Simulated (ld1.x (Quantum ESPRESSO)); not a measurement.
# Pt: variants of one PAW potential

One potential is built and tested. Then one design choice at a time is changed, to learn what it costs or gains.

Program: ld1.x (Quantum ESPRESSO) 7.5. Reference atom: LDA (PZ), scalar-relativistic, spherical and spin-unpolarised. All values are calculated.

3 further runs of the same task are left out: 3 set aside as unsound or not needed.

## Step 1: The design

The settings as typed:

```json
{
  "element": "platinum (Pt, Z = 78)",
  "type": "PAW",
  "frozen core": "[Kr] 4d10",
  "valence charge": "32",
  "reference configuration": "4f14 5s2 5p6 5d10 6s0 6p0",
  "partial waves": "5s (bound): rcut 1.25, rcutus 1.30 bohr; 6s (bound, empty): rcut 1.25, rcutus 1.30 bohr; 5p (bound): rcut 1.50, rcutus 1.95 bohr; 6p (bound, empty): rcut 1.50, rcutus 1.95 bohr; 5d (bound): rcut 2.45, rcutus 2.60 bohr; 5d channel at 3.65 Ry: rcut 2.45, rcutus 2.60 bohr; 4f (bound): rcut 0.75, rcutus 0.80 bohr; 4f channel at -1.25 Ry: rcut 0.75, rcutus 0.80 bohr",
  "local potential": "all-electron potential smoothed inside 1.50 bohr (lloc = -2)",
  "core correction": "Bessel-smoothed model core inside 0.65 bohr",
  "augmentation charge": "BESSEL, radius 0.65 bohr"
}
```

## Step 2: The first potential

File Pt.in:

```
 &input
   title='Pt', zed=78., rel=1, dft='PZ', iswitch=3,
   config='[Xe] 4f14 5d10 6s0 6p0',
   nld=4, rlderiv=2.85, eminld=-9.0, emaxld=5.0, deld=0.04
 /
 &inputp
   pseudotype=3, lpaw=.true., tm=.true., lloc=-2, rcloc=1.50,
   nlcc=.true., new_core_ps=.true., rcore=0.65,
   which_augfun='BESSEL', rmatch_augfun=0.65,
   file_pseudopw='Pt.UPF', file_wfcaegen='ae.wfc', file_wfcncgen='nc.wfc', file_beta='beta', file_chi='chi', file_wfcusgen='us.wfc'
 /
8
5S  1  0   2.00   0.00  1.25  1.30  0.0
6S  2  0   0.00   0.00  1.25  1.30  0.0
5P  2  1   6.00   0.00  1.50  1.95  0.0
6P  3  1   0.00   0.00  1.50  1.95  0.0
5D  3  2  10.00   0.00  2.45  2.60  0.0
5D  3  2   0.00   3.65  2.45  2.60  0.0
4F  4  3  14.00   0.00  0.75  0.80  0.0
4F  4  3   0.00  -1.25  0.75  0.80  0.0
 &test
   configts(1)='4f14 5s2 5p6 5d10 6s0 6p0'
 /
```

The run is started by

```sh
$ ld1.x < Pt.in > Pt.out
```

Output in Pt.out (without the banner and most projector matrices):

```text
     Program LD1 v.7.5
     --------------------------- All-electron run ----------------------------

     Pt
     scalar relativistic calculation

     atomic number is 78.00
     dft =PZ   lsd =0 sic =0 latt =0  beta=0.20 tr2=1.0E-14
     Exchange-correlation= PZ
                           (   1   1   0   0   0   0   0)
     mesh =1277 r(mesh) =  98.81913 a.u. xmin = -7.00 dx = 0.01250
     1 Ry =  13.60569312 eV, c = 137.03599908

     n l     nl                  e(Ry)          e(Ha)          e(eV)
     1 0     1S 1( 2.00)     -5760.3308     -2880.1654    -78373.2929
     2 0     2S 1( 2.00)     -1011.8802      -505.9401    -13767.3313
     2 1     2P 1( 6.00)      -877.1770      -438.5885    -11934.6006
     3 0     3S 1( 2.00)      -237.5208      -118.7604     -3231.6345
     3 1     3P 1( 6.00)      -198.3034       -99.1517     -2698.0555
     4 0     4S 1( 2.00)       -50.8512       -25.4256      -691.8660
     4 1     4P 1( 6.00)       -37.9872       -18.9936      -516.8415
     3 2     3D 1(10.00)      -155.7266       -77.8633     -2118.7690
     5 0     5S 1( 2.00)        -7.3372        -3.6686       -99.8276
     5 1     5P 1( 6.00)        -3.9714        -1.9857       -54.0338
     4 2     4D 1(10.00)       -22.3688       -11.1844      -304.3435
     4 3     4F 1(14.00)        -5.0031        -2.5016       -68.0711
     5 2     5D 1(10.00)        -0.3472        -0.1736        -4.7243
     6 0     6S 1( 0.00)        -0.3835        -0.1918        -5.2183
     6 1     6P 1( 0.00)        -0.0473        -0.0237        -0.6440

     final scf error:  9.0E-15 reached in  32 iterations

     Etot =  -36806.482475 Ry,  -18403.241237 Ha, -500777.705489 eV

     Ekin =   41049.306183 Ry,   20524.653092 Ha,  558504.262841 eV
     Encl =  -91504.588147 Ry,  -45752.294073 Ha,-1244983.345670 eV
     Eh   =   14336.923496 Ry,    7168.461748 Ha,  195063.781421 eV
     Exc  =    -688.124008 Ry,    -344.062004 Ha,   -9362.404080 eV

     normalization and overlap integrals

     s(1S/1S) =  1.000000  <r> =   0.0172  <r2> =    0.0004  r(max) =   0.0106
     s(2S/2S) =  1.000000  <r> =   0.0724  <r2> =    0.0062  r(max) =   0.0612
     s(2P/2P) =  1.000000  <r> =   0.0652  <r2> =    0.0052  r(max) =   0.0507
     s(3S/3S) =  1.000000  <r> =   0.1872  <r2> =    0.0401  r(max) =   0.1726
     s(3P/3P) =  1.000000  <r> =   0.1883  <r2> =    0.0411  r(max) =   0.1726
     s(4S/4S) =  1.000000  <r> =   0.4153  <r2> =    0.1947  r(max) =   0.3890
     s(4P/4P) =  1.000000  <r> =   0.4422  <r2> =    0.2223  r(max) =   0.4089
     s(3D/3D) =  1.000000  <r> =   0.1705  <r2> =    0.0340  r(max) =   0.1396
     s(5S/5S) =  1.000000  <r> =   0.9523  <r2> =    1.0188  r(max) =   0.8657
     s(5P/5P) =  1.000000  <r> =   1.1071  <r2> =    1.3903  r(max) =   0.9810
     s(4D/4D) =  1.000000  <r> =   0.4685  <r2> =    0.2538  r(max) =   0.4193
     s(4F/4F) =  1.000000  <r> =   0.5163  <r2> =    0.3250  r(max) =   0.3842
     s(5D/5D) =  1.000000  <r> =   1.7722  <r2> =    3.8878  r(max) =   1.2754
     s(6S/6S) =  1.000000  <r> =   2.9998  <r2> =   10.3951  r(max) =   2.4432
     s(6P/6P) =  1.000000  <r> =   5.2294  <r2> =   33.5479  r(max) =   3.7840

     ------------------------ End of All-electron run ------------------------

     --------------------- Generating PAW atomic setup --------------------

      Generating local potential from pseudized AE potential:
      Matching radius rcloc =   1.5000
      Enforcing V''(0)=0 (lloc=-2)

      Local pseudo, rcloc= 1.482 Estimated cut-off energy=    14.80 Ry

      Computing core charge for nlcc:

       r > 0.66 : true rho core
      Core charge pseudized with two Bessel functions
      Integrated core pseudo-charge :  25.40
      Wfc-us  5S rcutus= 1.308  Estimated cut-off energy=    31.06 Ry
      Wfc-us  6S rcutus= 1.308  Estimated cut-off energy=    57.78 Ry
      Wfc-us  5P rcutus= 1.951  Estimated cut-off energy=    22.98 Ry
      Wfc-us  6P rcutus= 1.951  Estimated cut-off energy=    42.76 Ry
      Wfc-us  5D rcutus= 2.568  Estimated cut-off energy=    17.86 Ry
      Wfc-us  5D rcutus= 2.568  Estimated cut-off energy=    18.05 Ry
      Wfc-us  4F rcutus= 0.793  Estimated cut-off energy=   254.79 Ry
      Wfc-us  4F rcutus= 0.793  Estimated cut-off energy=   328.70 Ry

     Required augmentation: BESSEL   radius:    0.650000
     Suggested rho cutoff for augmentation: 357.54 Ry

     Estimated PAW energy =-1654.146311 Ryd

     The PAW screened D coefficients
     5.53680     1.52128     0.00000     0.00000     0.00000     0.00000
     0.00000     0.00000
     1.52128     0.40752     0.00000     0.00000     0.00000     0.00000
     0.00000     0.00000
     0.00000     0.00000    -1.85376     0.45628     0.00000     0.00000
     0.00000     0.00000
     0.00000     0.00000     0.45628    -0.01749     0.00000     0.00000
     0.00000     0.00000
     0.00000     0.00000     0.00000     0.00000    -0.40060     0.11498
     0.00000     0.00000
     0.00000     0.00000     0.00000     0.00000     0.11498     0.52604
     0.00000     0.00000
     0.00000     0.00000     0.00000     0.00000     0.00000     0.00000
   -22.24961   -11.02774
     0.00000     0.00000     0.00000     0.00000     0.00000     0.00000
   -11.02774    -6.26973

     The PAW descreened D coefficients (US)
   -16.40762    -4.39813     0.00000     0.00000     0.00000     0.00000
     0.00000     0.00000
    -4.39813    -1.21255     0.00000     0.00000     0.00000     0.00000
     0.00000     0.00000
     0.00000     0.00000    14.52823    -6.10430     0.00000     0.00000
     0.00000     0.00000
     0.00000     0.00000    -6.10430    -4.92722     0.00000     0.00000
     0.00000     0.00000
     0.00000     0.00000     0.00000     0.00000    22.47802    13.68474
     0.00000     0.00000
     0.00000     0.00000     0.00000     0.00000    13.68474     3.82158
     0.00000     0.00000
     0.00000     0.00000     0.00000     0.00000     0.00000     0.00000
    -5.47427    -1.97662
     0.00000     0.00000     0.00000     0.00000     0.00000     0.00000
    -1.97662    -0.26533

     ------------------- End of pseudopotential generation -------------------

     [... the all-electron block is printed once more ...]


     Computing logarithmic derivative in   2.85640
     Computing logarithmic derivative in   2.85640
     Computing the partial wave expansion
     R is outside the sphere for l=    0 j= 0.00
     R is outside the sphere for l=    0 j= 0.00
     R is outside the sphere for l=    1 j= 0.00
     R is outside the sphere for l=    1 j= 0.00
     R is outside the sphere for l=    2 j= 0.00
     R is outside the sphere for l=    2 j= 0.00
     R is outside the sphere for l=    3 j= 0.00
     R is outside the sphere for l=    3 j= 0.00

     ---------------------- Testing the pseudopotential ----------------------

     Pt
     scalar relativistic calculation

     atomic number is 78.00   valence charge is 32.00
     dft = SLA  PZ   NOGX NOGC   lsd =0 sic =0 latt =0  beta=0.20 tr2=1.0E-14
     mesh =1277 r(mesh) =  98.81913 xmin = -7.00 dx = 0.01250

     n l     nl             e AE (Ry)        e PS (Ry)    De AE-PS (Ry)
     4 3     4F   1(14.00)       -5.00314       -5.00314       -0.00000
     1 0     5S   1( 2.00)       -7.33719       -7.33719       -0.00000
     2 1     5P   1( 6.00)       -3.97141       -3.97141        0.00000
     3 2     5D   1(10.00)       -0.34723       -0.34723        0.00000
     2 0     6S   1( 0.00)       -0.38354       -0.38354       -0.00001
     3 1     6P   1( 0.00)       -0.04734       -0.04734        0.00000

     eps = 6.4E-15  iter =  9

     Etot =  -36806.482475 Ry,  -18403.241237 Ha, -500777.705489 eV
     Etotps = -1654.146297 Ry,    -827.073148 Ha,  -22505.806894 eV

     Ekin =    1741.660670 Ry,     870.830335 Ha,   23696.500595 eV
     Encl =   -3688.631068 Ry,   -1844.315534 Ha,  -50186.382356 eV
     Ehrt =     980.948112 Ry,     490.474056 Ha,   13346.478977 eV
     Ecxc =    -688.124010 Ry,    -344.062005 Ha,   -9362.404110 eV
     (Ecc =    -119.427881 Ry,     -59.713941 Ha,   -1624.899104 eV)

     ---------------------- End of pseudopotential test ----------------------
```

Run time: 4.3 s. Hardware: 1 thread, shared host. This counts the later configuration tests of the new file too.

Partial waves on a coarse radial grid (AE all-electron, PS pseudo):

```csv
r (bohr),6s AE,6s PS
0.130,-0.1276,-0.1712
0.260,0.1237,-0.3151
0.390,0.1414,-0.4108
0.520,-0.0800,-0.4472
0.650,-0.2503,-0.4245
0.780,-0.2913,-0.3516
0.910,-0.2298,-0.2424
1.040,-0.1114,-0.1115
1.170,0.0272,0.0277
1.300,0.1634,0.1634
1.430,0.2852,0.2852
1.560,0.3879,0.3879
1.690,0.4704,0.4704
1.820,0.5341,0.5341
1.950,0.5808,0.5808
2.080,0.6129,0.6129
2.210,0.6328,0.6328
2.340,0.6424,0.6424
2.470,0.6439,0.6439
2.600,0.6386,0.6386
2.730,0.6280,0.6280
2.860,0.6132,0.6132
2.990,0.5953,0.5953
3.120,0.5751,0.5751
3.250,0.5531,0.5531
3.380,0.5300,0.5300
```

## Step 3: Testing the new file in other configurations

File Pt.test.in:

```
 &input
   title='Pt', zed=78., rel=1, dft='PZ', iswitch=2,
   config='[Xe] 4f14 5d10 6s0 6p0'
 /
 &test
   file_pseudo='Pt.UPF', nconf=10,
   configts(1)='4f14 5s2 5p6 5d10 6s0 6p0',
   configts(2)='4f14 5s2 5p6 5d9 6s1 6p0',
   configts(3)='4f14 5s2 5p6 5d9 6s0 6p0',
   configts(4)='4f14 5s2 5p6 5d8 6s0 6p0',
   configts(5)='4f14 5s2 5p6 5d8 6s1 6p0',
   configts(6)='4f14 5s2 5p6 5d9 6s0 6p1',
   configts(7)='4f14 5s2 5p6 5d7 6s0 6p0',
   configts(8)='4f14 5s2 5p6 5d8 6s2 6p0',
   configts(9)='4f14 5s2 5p6 5d9 6s1 6p0', lsdts(9)=1,
   configts(10)='4f14 5s2 5p6 5d9 6s0 6p0', lsdts(10)=1
 /
```

The run is started by

```sh
$ ld1.x < Pt.test.in > Pt.test.out
```

Pt.test.out, the pseudopotential blocks:

```text
     ---------------------- Testing the pseudopotential ----------------------

     Pt
     scalar relativistic calculation

     atomic number is 78.00   valence charge is 32.00
     dft =SLA  PZ   NOGX NOGC   lsd =0 sic =0 latt =0  beta=0.20 tr2=1.0E-14
     mesh =1277 r(mesh) =  98.81913 xmin = -7.00 dx = 0.01250

     n l     nl             e AE (Ry)        e PS (Ry)    De AE-PS (Ry)
     4 3     4F   1(14.00)       -5.00314       -5.00314       -0.00000
     1 0     5S   1( 2.00)       -7.33719       -7.33719       -0.00000
     2 1     5P   1( 6.00)       -3.97141       -3.97141        0.00000
     3 2     5D   1(10.00)       -0.34723       -0.34723        0.00000
     2 0     6S   1( 0.00)       -0.38354       -0.38354       -0.00001
     3 1     6P   1( 0.00)       -0.04734       -0.04734        0.00000

     eps = 5.7E-15  iter =  9

     Etot =  -36806.482475 Ry,  -18403.241237 Ha, -500777.705488 eV
     Etotps = -1654.146297 Ry,    -827.073148 Ha,  -22505.806894 eV

     Ekin =    1741.660670 Ry,     870.830335 Ha,   23696.500595 eV
     Encl =   -3688.631068 Ry,   -1844.315534 Ha,  -50186.382356 eV
     Ehrt =     980.948112 Ry,     490.474056 Ha,   13346.478977 eV
     Ecxc =    -688.124010 Ry,    -344.062005 Ha,   -9362.404110 eV
     (Ecc =    -119.427881 Ry,     -59.713941 Ha,   -1624.899104 eV)

     ---------------------- End of pseudopotential test ----------------------
```

9 tests gave no usable energy difference (4f14 5s2 5p6 5d9 6s1 6p0; 4f14 5s2 5p6 5d9 6s0 6p0; 4f14 5s2 5p6 5d8 6s0 6p0; 4f14 5s2 5p6 5d8 6s1 6p0; others); the test run stopped with "negative rho".

## Step 4: Does it scatter like the atom?

Taken from the files of the generation run. The phase is arctan(r·u′/u) with u = r·R, unwrapped, with energies in Ry. A pole is an energy at which the radial function vanishes at the test radius. The pseudo phase is shifted by a multiple of π to meet the all-electron one at the reference energy. Levels narrower than the energy grid can be missing from the poles. n/a: a narrow level or a reset projector energy made the automatic matching unsafe. The last column is the largest difference on the grid between −1 and +1 Ry.

| channel | radius (bohr) | reference (Ry) | poles AE | poles PS | window around the reference with phases within 0.05 rad (Ry) | largest difference near zero (rad) |
| --- | --- | --- | --- | --- | --- | --- |
| s | 2.86 | -0.38 | 1.08 | 1.08 | n/a | n/a |
| p | 2.86 | -0.05 | -3.95, 2.52 | -3.95, 1.99 | below 1.7 | 0.027 |
| d | 2.86 | -0.35 | -0.07 | -0.07 | the whole range | 0.003 |
| f | 2.86 | -5.00 | 3.36 | 3.36 | the whole range | 0.000 |

Phases (rad) along the scan:

```csv
E (Ry),p AE,p PS,d AE,d PS
-9.00,1.451,1.451,1.455,1.455
-8.52,1.447,1.447,1.452,1.451
-8.04,1.443,1.443,1.448,1.448
-7.56,1.439,1.439,1.444,1.444
-7.08,1.434,1.434,1.440,1.440
-6.60,1.429,1.429,1.435,1.435
-6.12,1.423,1.422,1.430,1.430
-5.64,1.415,1.415,1.424,1.424
-5.16,1.406,1.406,1.418,1.418
-4.68,1.394,1.394,1.410,1.410
-4.20,1.365,1.365,1.401,1.401
-3.72,-1.739,-1.740,1.391,1.390
-3.24,-1.768,-1.769,1.377,1.377
-2.76,-1.791,-1.792,1.361,1.360
-2.28,-1.817,-1.819,1.338,1.337
-1.80,-1.854,-1.855,1.304,1.303
-1.32,-1.908,-1.910,1.244,1.243
-0.84,-2.001,-2.002,1.070,1.068
-0.36,-2.198,-2.199,-1.010,-1.010
0.12,-2.777,-2.779,-1.675,-1.676
0.60,-3.905,-3.927,-1.818,-1.820
1.08,-4.387,-4.418,-1.958,-1.962
1.56,-4.562,-4.606,-2.223,-2.231
2.04,-4.653,-4.725,-2.988,-3.005
2.52,-4.712,-4.864,-4.012,-4.018
3.00,-4.759,-5.356,-4.383,-4.384
3.48,-4.803,-7.396,-4.531,-4.531
3.96,-4.850,-7.683,-4.612,-4.612
4.44,-4.912,-7.769,-4.665,-4.665
4.92,-5.008,-7.815,-4.705,-4.706
```

## Step 5: Plane-wave convergence, by spherical Bessel functions

A separate test, outside the generator: the pseudo-atom's Hamiltonian at the reference potential is diagonalised in spherical Bessel functions j_l(qr) that vanish at 20 bohr, with q² up to the cutoff.

All-electron valence levels (Ry): 5s -7.3372, 6s -0.3835, 5p -3.9714, 6p -0.0473, 5d -0.3472, 4f -5.0031. The lowest levels of each channel (Ry) by cutoff; the last column sums, over occupied levels, occupation times the distance from the level at 400 Ry. A positive value at high cutoff is not a bound level.

| cutoff (Ry) | s #1 | s #2 | p #1 | p #2 | d #1 | f #1 | Σ f·Δε (mRy) |
| --- | --- | --- | --- | --- | --- | --- | --- |
| 8 | -6.3739 | -0.2850 | -3.7019 | -0.0103 | -0.1101 | 0.1152 | 77566.3 |
| 25 | -7.3198 | -0.3818 | -3.9706 | -0.0355 | -0.3471 | 0.1152 | 71692.3 |
| 50 | -7.3368 | -0.3835 | -3.9713 | -0.0471 | -0.3472 | 0.1152 | 71652.5 |
| 100 | -7.3372 | -0.3835 | -3.9714 | -0.0472 | -0.3472 | -2.5027 | 35000.2 |
| 180 | -7.3372 | -0.3836 | -3.9714 | -0.0472 | -0.3472 | -4.9301 | 1017.4 |
| 400 | -7.3372 | -0.3836 | -3.9714 | -0.0472 | -0.3472 | -5.0028 | 0.0 |

The sum stays within 10 mRy only somewhere over 300 Ry and within 1 mRy only somewhere over 300 Ry. The sum leaves out empty levels, which can need more. Ghost test: no level below the all-electron spectrum of its channel (s, p, d, f tested).

[end of part 1 of 2]
